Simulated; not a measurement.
# Zn2SnN3: what a guessed cell relaxes into, part 3 of 3

Where does this trial cell of Zn2SnN3 go when cell and atoms are let free?

DFT PBE, scalar-relativistic, plane waves, PAW.

### Step 4. Relaxation on the finer mesh

The end of the coarse run is made exact in the group found at a tolerance of 0.06 Å and reduced to its primitive cell.

input.yaml reads:

```yaml
crystal:
  lattice:
    - [4.4348107583, 0.0, 0.0]
    - [-2.2174053791, 3.8406587776, 0.0]
    - [0.0, 0.0, 7.9460637129]
  atoms:
    - { symbol: Zn, position: [0.0, 0.0, 0.3396461057] }
    - { symbol: Zn, position: [0.0, 0.0, 0.6603538943] }
    - { symbol: Sn, position: [0.0, 0.0, 0.0] }
    - { symbol: "N", position: [0.5, 0.0, 0.0] }
    - { symbol: "N", position: [0.0, 0.5, 0.0] }
    - { symbol: "N", position: [0.5, 0.5, 0.0] }
basis:
  ecutwfc: 420
kpoints:
  mp_grid: { grid: [12, 12, 6] }
hamiltonian:
  xc: pbe
scf:
  occupations: { method: gaussian, width: 0.1 }
output:
  forces: true
  stress: true
  eigenvalues: true
relax:
  adjacent_minimum: "off"
  f_tol: 0.01
  max_steps: 80
  cell: { stress_tol: 0.05 }
```

Run with:

```sh
dft run input.yaml --threads 1 --pin off --max-ram 2560MiB --backend cpu --events-out ev --progress --plain --runs-dir out
```

The program printed:

```text
Warning: RAYON_NUM_THREADS=1 ignored (pool sized by the plan → 1); use --threads N
Engine: dft, x86_64-unknown-linux-gnu
Pseudopotentials: kind: paw
Pseudopotential: Zn, paw, valence charge 12, recommended cutoff 420 eV (normal), Zn.paw
Pseudopotential: Sn, paw, valence charge 14, recommended cutoff 420 eV (normal), Sn.paw
Pseudopotential: N, paw, valence charge 5, recommended cutoff 420 eV (normal), N.paw
Functional definition: PBE
  parameter kappa = 0.804
  parameter beta = 0.06672455060314922
  exchange = pbe_x(kappa = kappa, mu = beta*pi^2/3)
  correlation = pbe_c(beta = beta)
Crystal: 6 atoms, lattice volume = 135.342 Å³
Basis set: ecut = 420 eV, 2673 PW (Γ), exchange–correlation on 60×60×108 points (8 copies of the dense FFT grid, shifted against one another)
Bands: 33, of which v1, the nominal top of the filled ones, is band 27 counted from 1 (26 counted from 0)
Symmetry: 24 space group operations
Space group: P6/mmm (ITA 191), of the structure as read, at distance tolerance 5.1e-5 Å
k-points: 76 of 864
Non-local potential: Zn, projectors of the file, l = 0: 2, l = 1: 2, l = 2: 3, l = 3: 1
Non-local potential: Sn, projectors of the file, l = 0: 2, l = 1: 2, l = 2: 2, l = 3: 2
Non-local potential: N, projectors of the file, l = 0: 2, l = 1: 2, l = 2: 1
PAW form: soft (Blöchl's): semilocal exchange-correlation on the pseudo side does not see the compensation charge
PAW one-centre angular grid: Zn, 590 points (default); XC on 64 Gauss nodes
PAW one-centre angular grid: Sn, 590 points (default); XC on 64 Gauss nodes
PAW one-centre angular grid: N, 110 points (default); XC on 64 Gauss nodes
Initial density: superposition of atomic densities (neutral atoms: chi_scale 0, normalization atom), corrected by the library's trained network
Initial wavefunctions: pseudopotential atomic-orbital guess
Functional: x = pbe(κ = 0.804, μ = 0.2195149727645171), c = pbe(β = 0.06672455060314922)
SCF iter   1: F=—  HF=-13801.845472 eV  |F-HF|=—  |Δ(HF+E_count)|=         —  Δρ=1.21e-2  dr2=2.32e-1  ethr=1.77e-3  ⟨swp⟩=6.1  Hψ=11340  notcnv=0
preconditioner: auto → LDOS  [metal: Δε(μ)=0.001 eV  Ē_g=11.226 eV  σ=0.100 eV  W_gap=0.00  n_scr=34 (ndim 8)  ℏωp=23.2 eV  f_vac=0.232  D(μ)=5.01/eV (n_scr^D=36)  β→1.0]
SCF iter   2: F=—  HF=-13801.808207 eV  |F-HF|=—  |Δ(HF+E_count)|=   3.73e-2  Δρ=9.66e-3  dr2=7.14e-2  ethr=4.38e-4  ⟨swp⟩=2.2  Hψ=5178  notcnv=0  defer=88
SCF iter   3: F=—  HF=-13801.802289 eV  |F-HF|=—  |Δ(HF+E_count)|=   5.92e-3  Δρ=1.91e-3  dr2=6.95e-3  ethr=1.35e-4  ⟨swp⟩=2.0  Hψ=4177  notcnv=0  defer=88
SCF iter   4: F=—  HF=-13801.801393 eV  |F-HF|=—  |Δ(HF+E_count)|=   8.95e-4  Δρ=1.03e-3  dr2=1.13e-3  ethr=1.31e-5  ⟨swp⟩=2.0  Hψ=4047  notcnv=0  defer=84
SCF iter   5: F=—  HF=-13801.801123 eV  |F-HF|=—  |Δ(HF+E_count)|=   2.71e-4  Δρ=2.05e-4  dr2=3.27e-5  ethr=2.14e-6  ⟨swp⟩=2.0  Hψ=3628  notcnv=0  defer=84
SCF iter   6: F=—  HF=-13801.801129 eV  |F-HF|=—  |Δ(HF+E_count)|=   6.71e-6  Δρ=6.91e-5  dr2=7.52e-6  ethr=6.16e-8  ⟨swp⟩=2.0  Hψ=4439  notcnv=0  defer=84
SCF iter   7: F=—  HF=-13801.801131 eV  |F-HF|=—  |Δ(HF+E_count)|=   1.12e-6  Δρ=2.13e-5  dr2=6.84e-7  ethr=1.42e-8  ⟨swp⟩=2.0  Hψ=4377  notcnv=0  defer=84
SCF iter   8: F=-13801.801131 eV  HF=-13801.801131 eV  |F-HF|=1.48e-8  |Δ(HF+E_count)|=   3.68e-7  Δρ=5.22e-6  dr2=3.71e-8  ethr=1.89e-10  ⟨swp⟩=9.8  Hψ=12285  notcnv=0
SCF 1 converged in 8 iterations: F = -13801.801131 eV  dr2 = 3.71e-8
relax step   1: F+E_penalty+E_count = -13801.80113092 eV  Δ(F+E_penalty+E_count) = +0.000e0 eV  max|allowed force component| = 2.083e-3 eV/Å  Δτ_max = 0.0000 Å  P = +0.323 GPa  Ω = 135.342 Å³  (8 SCF iters, dr2 threshold 1.00e-7 eV, accepted)
Crystal: 6 atoms, lattice volume = 136.002 Å³
Basis set: ecut = 420 eV, 2697 PW (Γ), exchange–correlation on 60×60×108 points (8 copies of the dense FFT grid, shifted against one another)
Initial density: handed on by an earlier stage of this run
Initial wavefunctions: those handed on with the density
iter 1 solved again at ethr=5.47e-7 eV; its pass at ethr=3.10e-3 eV (dr2=2.90e-4 eV) is discarded
SCF iter   1: F=—  HF=-13801.801099 eV  |F-HF|=—  |Δ(HF+E_count)|=         —  Δρ=4.98e-4  dr2=2.64e-4  ethr=5.47e-7  ⟨swp⟩=2.0  Hψ=11856  notcnv=0
preconditioner: auto → LDOS  [metal: Δε(μ)=0.017 eV  Ē_g=11.122 eV  σ=0.100 eV  W_gap=0.10  n_scr=34 (ndim 8)  ℏωp=23.2 eV  f_vac=0.238  D(μ)=6.62/eV (n_scr^D=66)  β→1.0]
SCF iter   2: F=—  HF=-13801.800986 eV  |F-HF|=—  |Δ(HF+E_count)|=   1.13e-4  Δρ=2.92e-4  dr2=9.42e-5  ethr=4.98e-7  ⟨swp⟩=2.0  Hψ=4105  notcnv=0
SCF iter   3: F=—  HF=-13801.800976 eV  |F-HF|=—  |Δ(HF+E_count)|=   9.58e-6  Δρ=1.02e-4  dr2=1.05e-5  ethr=1.78e-7  ⟨swp⟩=2.0  Hψ=3808  notcnv=0
SCF iter   4: F=—  HF=-13801.800975 eV  |F-HF|=—  |Δ(HF+E_count)|=   1.29e-6  Δρ=7.47e-5  dr2=4.30e-6  ethr=1.99e-8  ⟨swp⟩=2.0  Hψ=3821  notcnv=0
SCF iter   5: F=—  HF=-13801.800974 eV  |F-HF|=—  |Δ(HF+E_count)|=   1.14e-6  Δρ=3.00e-5  dr2=8.79e-7  ethr=8.11e-9  ⟨swp⟩=2.0  Hψ=3324  notcnv=0
SCF iter   6: F=-13801.800974 eV  HF=-13801.800974 eV  |F-HF|=8.12e-8  |Δ(HF+E_count)|=   1.11e-7  Δρ=8.76e-6  dr2=8.49e-8  ethr=8.72e-10  ⟨swp⟩=5.5  Hψ=10018  notcnv=0
SCF 2 converged in 6 iterations: F = -13801.800974 eV  dr2 = 8.49e-8
relax step   2: F+E_penalty+E_count = -13801.80097373 eV  Δ(F+E_penalty+E_count) = +1.572e-4 eV  max|allowed force component| = 9.218e-3 eV/Å  Δτ_max = 0.0007 Å  P = +0.061 GPa  Ω = 136.002 Å³  energy of the carried Pulay correction = -1.034e-3 eV  (6 SCF iters, dr2 threshold 4.62e-7 eV, accepted)
Crystal: 6 atoms, lattice volume = 136.133 Å³
iter 1 solved again at ethr=1.34e-7 eV; its pass at ethr=3.10e-3 eV (dr2=7.10e-5 eV) is discarded
SCF iter   1: F=—  HF=-13801.800921 eV  |F-HF|=—  |Δ(HF+E_count)|=         —  Δρ=1.93e-4  dr2=6.81e-5  ethr=1.34e-7  ⟨swp⟩=2.0  Hψ=11773  notcnv=0
preconditioner: auto → LDOS  [metal: Δε(μ)=0.018 eV  Ē_g=11.119 eV  σ=0.100 eV  W_gap=0.10  n_scr=34 (ndim 8)  ℏωp=23.2 eV  f_vac=0.238  D(μ)=6.61/eV (n_scr^D=66)  β→1.0]
SCF iter   2: F=—  HF=-13801.800862 eV  |F-HF|=—  |Δ(HF+E_count)|=   5.83e-5  Δρ=1.23e-4  dr2=3.19e-5  ethr=1.29e-7  ⟨swp⟩=2.0  Hψ=3906  notcnv=0
SCF iter   3: F=—  HF=-13801.800856 eV  |F-HF|=—  |Δ(HF+E_count)|=   6.34e-6  Δρ=3.18e-5  dr2=1.84e-6  ethr=6.02e-8  ⟨swp⟩=2.0  Hψ=3833  notcnv=0
SCF iter   4: F=—  HF=-13801.800854 eV  |F-HF|=—  |Δ(HF+E_count)|=   2.14e-6  Δρ=2.75e-5  dr2=5.99e-7  ethr=3.47e-9  ⟨swp⟩=2.0  Hψ=3847  notcnv=0
SCF iter   5: F=—  HF=-13801.800854 eV  |F-HF|=—  |Δ(HF+E_count)|=   2.05e-7  Δρ=7.24e-6  dr2=5.20e-8  ethr=1.13e-9  ⟨swp⟩=2.0  Hψ=3564  notcnv=0
SCF iter   6: F=-13801.800854 eV  HF=-13801.800854 eV  |F-HF|=2.58e-10  |Δ(HF+E_count)|=   2.80e-8  Δρ=2.29e-6  dr2=8.37e-9  ethr=5.12e-11  ⟨swp⟩=4.8  Hψ=8904  notcnv=0
SCF 3 converged in 6 iterations: F = -13801.800854 eV  dr2 = 8.37e-9
relax step   3: F+E_penalty+E_count = -13801.80085372 eV  Δ(F+E_penalty+E_count) = +1.200e-4 eV  max|allowed force component| = 9.617e-4 eV/Å  Δτ_max = 0.0010 Å  P = -0.003 GPa  Ω = 136.133 Å³  energy of the carried Pulay correction = -1.229e-3 eV  (6 SCF iters, dr2 threshold 2.71e-8 eV, accepted)
Initial wavefunctions: pseudopotential atomic-orbital guess (no wavefunctions were taken with the density)
iter 1 solved again at ethr=7.78e-7 eV; its pass at ethr=3.10e-3 eV (dr2=4.12e-4 eV) is discarded
SCF iter   1: F=—  HF=-13801.800355 eV  |F-HF|=—  |Δ(HF+E_count)|=         —  Δρ=1.36e-4  dr2=1.25e-6  ethr=7.78e-7  ⟨swp⟩=2.9  Hψ=16919  notcnv=0
preconditioner: auto → LDOS  [metal: Δε(μ)=0.018 eV  Ē_g=11.119 eV  σ=0.100 eV  W_gap=0.10  n_scr=34 (ndim 8)  ℏωp=23.2 eV  f_vac=0.238  D(μ)=6.59/eV (n_scr^D=66)  β→1.0]
SCF iter   2: F=—  HF=-13801.802085 eV  |F-HF|=—  |Δ(HF+E_count)|=   1.73e-3  Δρ=1.26e-5  dr2=6.47e-7  ethr=2.36e-9  ⟨swp⟩=2.9  Hψ=4603  notcnv=0
SCF iter   3: F=—  HF=-13801.802084 eV  |F-HF|=—  |Δ(HF+E_count)|=   1.46e-6  Δρ=6.67e-6  dr2=6.74e-8  ethr=1.22e-9  ⟨swp⟩=2.0  Hψ=2971  notcnv=0
SCF iter   4: F=—  HF=-13801.802086 eV  |F-HF|=—  |Δ(HF+E_count)|=   1.67e-6  Δρ=3.10e-6  dr2=1.08e-8  ethr=1.27e-10  ⟨swp⟩=2.0  Hψ=3902  notcnv=0
SCF iter   5: F=—  HF=-13801.802086 eV  |F-HF|=—  |Δ(HF+E_count)|=   2.40e-9  Δρ=1.54e-6  dr2=1.98e-9  ethr=2.04e-11  ⟨swp⟩=2.0  Hψ=3850  notcnv=0
SCF iter   6: F=—  HF=-13801.802086 eV  |F-HF|=—  |Δ(HF+E_count)|=   1.54e-9  Δρ=2.53e-7  dr2=9.52e-11  ethr=3.73e-12  ⟨swp⟩=2.0  Hψ=3655  notcnv=0
SCF iter   7: F=-13801.802086 eV  HF=-13801.802086 eV  |F-HF|=3.64e-12  |Δ(HF+E_count)|=   1.40e-9  Δρ=1.25e-7  dr2=2.56e-11  ethr=1.00e-12  ⟨swp⟩=4.9  Hψ=8908  notcnv=0
SCF 4 converged in 7 iterations: F = -13801.802086 eV  dr2 = 2.56e-11
relax step   4: F+E_penalty+E_count = -13801.80208561 eV  Δ(F+E_penalty+E_count) = -1.232e-3 eV  max|allowed force component| = 9.482e-4 eV/Å  Δτ_max = 0.0000 Å  P = +0.009 GPa  Ω = 136.133 Å³  stress off target by 2.02e-2 GPa  SCF on the basis re-selected at this cell (its energy is not comparable with the rows above)  (7 SCF iters)
basis re-selected at this cell: Δ(F+E_penalty+E_count) = -1.232e-3 eV, ΔP = +0.012 GPa vs the last step (what re-selecting the basis moved, of the pressure what is left beyond the Pulay correction that the steps carried, after the strain that the cell walked since its last selection, with what the two solves' SCF thresholds leave and, on support functions, any second-order correction that the steps lacked; it is no measure of the basis error at this ecutwfc). This SCF's stress stands 2.02e-2 GPa from its target on what of the cell is left free (relax.cell.stress_tol is 5.00e-2 GPa) and its largest allowed force component is 9.48e-4 eV/Å (relax.f_tol is 1.00e-2 eV/Å): within both
SCF converged after 7 iterations
Free energy (F): -13801.802086 eV
Harris-Foulkes:  -13801.802086 eV  (|F-HF|=3.64e-12)
Internal energy: -13801.769119 eV  (E = F + TS)
E sigma→0 (E₀):  -13801.785602 eV
Entropy (-TS):   -0.032967 eV (-5.494 meV/atom)
Fermi energy:    4.018529 eV
--- Per-component energies (eV) ---
  E_band       = -269.020429
  E_kinetic    = 812.732157
  E_local      = -7002.351359  (includes V_loc(G=0)·N_el)
  E_nonlocal   = 1335.329402
  E_hartree    = 3101.595943
  E_xc         = -825.426905
  E_vxc        = -413.159922  (∫ρ·V_xc dr)
  E_paw        = -8171.946493  (= ΣΔE_a)
  E_vpaw       = -1204.762328  (= ΣTr[D̂ρ^β])
  E_aug_tail   = -0.000471  (compensation charges beyond the density's cutoff)
  E_ewald      = -3051.701394
  E_smearing   = -0.032967  (= −TS)
  E_closure    = 0.000000  (closes the sum)
  Σ components = -13801.802086   (vs F -13801.802086, Δ=0.00e0)
--- Forces (eV/Å), atoms counted from 1 ---
  atom   1  Zn     0.00000000    -0.00000000     0.00094823
  atom   2  Zn     0.00000000    -0.00000000    -0.00094823
  atom   3  Sn     0.00000000     0.00000000     0.00000000
  atom   4  N      0.00000000     0.00000000     0.00000000
  atom   5  N      0.00000000     0.00000000     0.00000000
  atom   6  N      0.00000000     0.00000000     0.00000000
  max |Σ_I F_I| component: 2.31e-18 eV/Å
--- Stress (GPa, compression-positive) ---
        0.020186      -0.000000       0.000000
       -0.000000       0.020186       0.000000
        0.000000       0.000000      -0.014649
  P = ⅓ Tr σ = 0.0086 GPa (0.086 kbar)
--- Band table (eV; the first three rows and the last of 76) ---
  k-point 0: bands = ["-17.3276", "-17.1907", "-17.1907", "-17.0853", "-17.0853", "-12.2050", "-7.0971", "-7.0971", "-3.3940", "-3.1012", "-3.1012", "-2.9480", "-2.9480", "-2.8972", "-2.8972", "-2.8123", "-2.7747", "-2.7747", "-1.8558", "-1.8558", "-1.4773", "-0.9502", "-0.7984", "1.3776", "3.2965", "4.0325", "4.0325", "5.1274", "7.3364", "7.3364", "7.8412", "8.3977", "8.3977"]
  k-point 1: bands = ["-17.3276", "-17.1907", "-17.1907", "-17.0853", "-17.0853", "-12.2049", "-7.0971", "-7.0971", "-3.4025", "-3.0943", "-3.0943", "-2.9485", "-2.9485", "-2.8966", "-2.8966", "-2.8101", "-2.7855", "-2.7855", "-1.8515", "-1.8515", "-1.4772", "-1.1649", "-0.4960", "1.2506", "3.4613", "4.0329", "4.0329", "5.1275", "6.9294", "7.3376", "7.3376", "8.3580", "8.3580"]
  k-point 2: bands = ["-17.3276", "-17.1907", "-17.1907", "-17.0853", "-17.0853", "-12.2046", "-7.0971", "-7.0971", "-3.4193", "-3.0788", "-3.0788", "-2.9495", "-2.9495", "-2.8956", "-2.8956", "-2.8084", "-2.8084", "-2.8059", "-1.8430", "-1.8430", "-1.4770", "-1.3337", "-0.0942", "0.9563", "3.8562", "4.0324", "4.0324", "5.1286", "5.9595", "7.3400", "7.3400", "8.2857", "8.2857"]
  k-point 75: bands = ["-17.2553", "-17.1558", "-17.1558", "-17.0921", "-17.0921", "-10.2591", "-10.2591", "-8.6744", "-3.4054", "-3.1493", "-3.0882", "-3.0882", "-2.9380", "-2.9380", "-2.8868", "-2.8868", "-2.7831", "-2.7831", "-2.3715", "0.1175", "1.0374", "1.0374", "2.0656", "2.0656", "2.8565", "3.4163", "4.0625", "4.0625", "5.4298", "5.6531", "5.6531", "6.0228", "7.5129"]
--- Relaxed structure (3 steps of the walk, 3 accepted, 1 SCFs on fresh bases) ---
  F+E_penalty+E_count = -13801.80208561 eV   max|allowed force component| = 9.482e-4 eV/Å   (the final SCF, on the basis selected at the relaxed cell)
  cell:  # Å, volume = 136.1331 Å³
    - [4.445941351665806, -2.8940005539103538e-11, 0.0]
    - [-2.22297067580784, 3.850298154292782, 0.0]
    - [0.0, 0.0, 7.952535175617129]
  atoms:
    - { symbol: Zn, position: [3.478831670384306e-35, -2.5421146272320654e-35, 0.3396153613596439] }
    - { symbol: Zn, position: [5.964625779486221e-35, 8.009402250713924e-36, 0.6603846386403562] }
    - { symbol: Sn, position: [-1.273300291376804e-35, 8.0094022501699e-36, -4.548172997595281e-21] }
    - { symbol: N, position: [0.5000000000000001, 8.077935669463161e-28, -4.548172997595281e-21] }
    - { symbol: N, position: [-2.7755575615628914e-17, 0.5, -4.548172997595281e-21] }
    - { symbol: N, position: [0.5, 0.5, -4.548172997595281e-21] }
```

It took 2.9 min on 1 thread of Intel Xeon at 2.50GHz (Skylake/Cascade Lake), shared host; peak memory 0.59 GiB.

The steps of the relaxation:

| step | energy from step 1 (eV/cell) | largest force component (eV/Å) | pressure (GPa) | volume (Å³) |
| --- | --- | --- | --- | --- |
| 1 | 0.0000 | 0.0021 | 0.32 | 135.34 |
| 2 | 0.0002 | 0.0092 | 0.06 | 136.00 |
| 3 | 0.0003 | 0.0010 | 0.00 | 136.13 |
| 4 | -0.0010 | 0.0009 | 0.01 | 136.13 |

Step 1 is the start. Step 4 repeats the geometry before it on a plane-wave basis chosen anew for that cell, so its energy need not be comparable with the rows above.

|  | before | after | change |
| --- | --- | --- | --- |
| a (Å) | 4.435 | 4.446 | +0.3 % |
| b (Å) | 4.435 | 4.446 | +0.3 % |
| c (Å) | 7.946 | 7.953 | +0.1 % |
| volume (Å³/atom) | 22.56 | 22.69 | +0.6 % |
| shortest distance (Å) | 2.217 | 2.223 | +0.3 % |
| space group (0.01 Å) | P6/mmm | P6/mmm | same |

The run keeps the 24 symmetry operations of the start, so it could not have lowered the symmetry.

### Step 5. Changing settings: ecutwfc 36.7 Ry, ecutrho_ratio 4

input.yaml reads:

```yaml
crystal:
  lattice:
    - [4.4459413517, 0.0, 0.0]
    - [-2.2229706758, 3.8502981543, 0.0]
    - [0.0, 0.0, 7.9525351756]
  atoms:
    - { symbol: Zn, position: [0.0, 0.0, 0.3396153614] }
    - { symbol: Zn, position: [0.0, 0.0, 0.6603846386] }
    - { symbol: Sn, position: [0.0, 0.0, 0.0] }
    - { symbol: "N", position: [0.5, 0.0, 0.0] }
    - { symbol: "N", position: [0.0, 0.5, 0.0] }
    - { symbol: "N", position: [0.5, 0.5, 0.0] }
basis:
  ecutwfc: "36.7 Ry"
  ecutrho_ratio: 4
kpoints:
  mp_grid: { grid: [12, 12, 6] }
hamiltonian:
  xc: pbe
scf:
  occupations: { method: gaussian, width: 0.1 }
output:
  forces: true
  eigenvalues: true
  stress: true
```

Run with:

```sh
dft run input.yaml --threads 1 --pin off --max-ram 2560MiB --backend cpu --events-out ev --progress --plain --runs-dir out
```

The program printed, cut to the lines that bear on the results:

```text
Warning: RAYON_NUM_THREADS=1 ignored (pool sized by the plan → 1); use --threads N
[...]
[... 5 set-up lines as earlier in the session ...]
[...]
Crystal: 6 atoms, lattice volume = 136.133 Å³
[...]
  atom   3  Sn     0.00000000     0.00000000     0.00000000
  atom   4  N      0.00000000    -0.00000000     0.00000000
  atom   5  N     -0.00000000     0.00000000     0.00000000
  atom   6  N      0.00000000     0.00000000     0.00000000
[...]
--- Stress (GPa, compression-positive) ---
        0.002265       0.000000      -0.000000
        0.000000       0.002265      -0.000000
       -0.000000      -0.000000      -0.021130
  P = ⅓ Tr σ = -0.0055 GPa (-0.055 kbar)
--- Band table (eV; the first three rows and the last of 76) ---
[...]
```

It took 54 s on 1 thread of Intel Xeon at 2.50GHz (Skylake/Cascade Lake), shared host; peak memory 0.65 GiB.

```tsv
run	ending	energy change	pressure (GPa)	gap (eV)	force (eV/Å)	cycles	time
step 4	converged	0	0.0	0.00	0.00	-	2.9 min
variant	converged	-3.4 meV/atom	0.0	0.00	0.00	8	54 s
```

Changing the cutoff and numerical grids moves the energy by -3.4 meV/atom.

### Step 6. Results

This closing draws on all 3 parts. Changes of volume or cell count from the first structure of part 1.

| quantity | value |
| --- | --- |
| symmetry at the end (tolerance 0.05 Å) | space group P6/mmm (No. 191) |
| conventional cell | a = 4.446 Å, b = 4.446 Å, c = 7.953 Å, α = 90.00°, β = 90.00°, γ = 120.00° |
| volume | 22.69 Å³/atom |
| energy over the elements (uncorrected; H, N, O, F and Cl as molecules), grey Sn | +2.09 eV/atom |
| gap on the mesh | none (metal) |

In words: The space group P6/mmm (No. 191) is kept, and the volume per atom grows by 42.7 % from the first guess. With a positive formation energy it can't be a ground state. No finished test with a distortion of lower symmetry is shown, so the end may be a saddle point. Spin polarisation is off in the runs that give these values; a magnetic solution could lie lower.
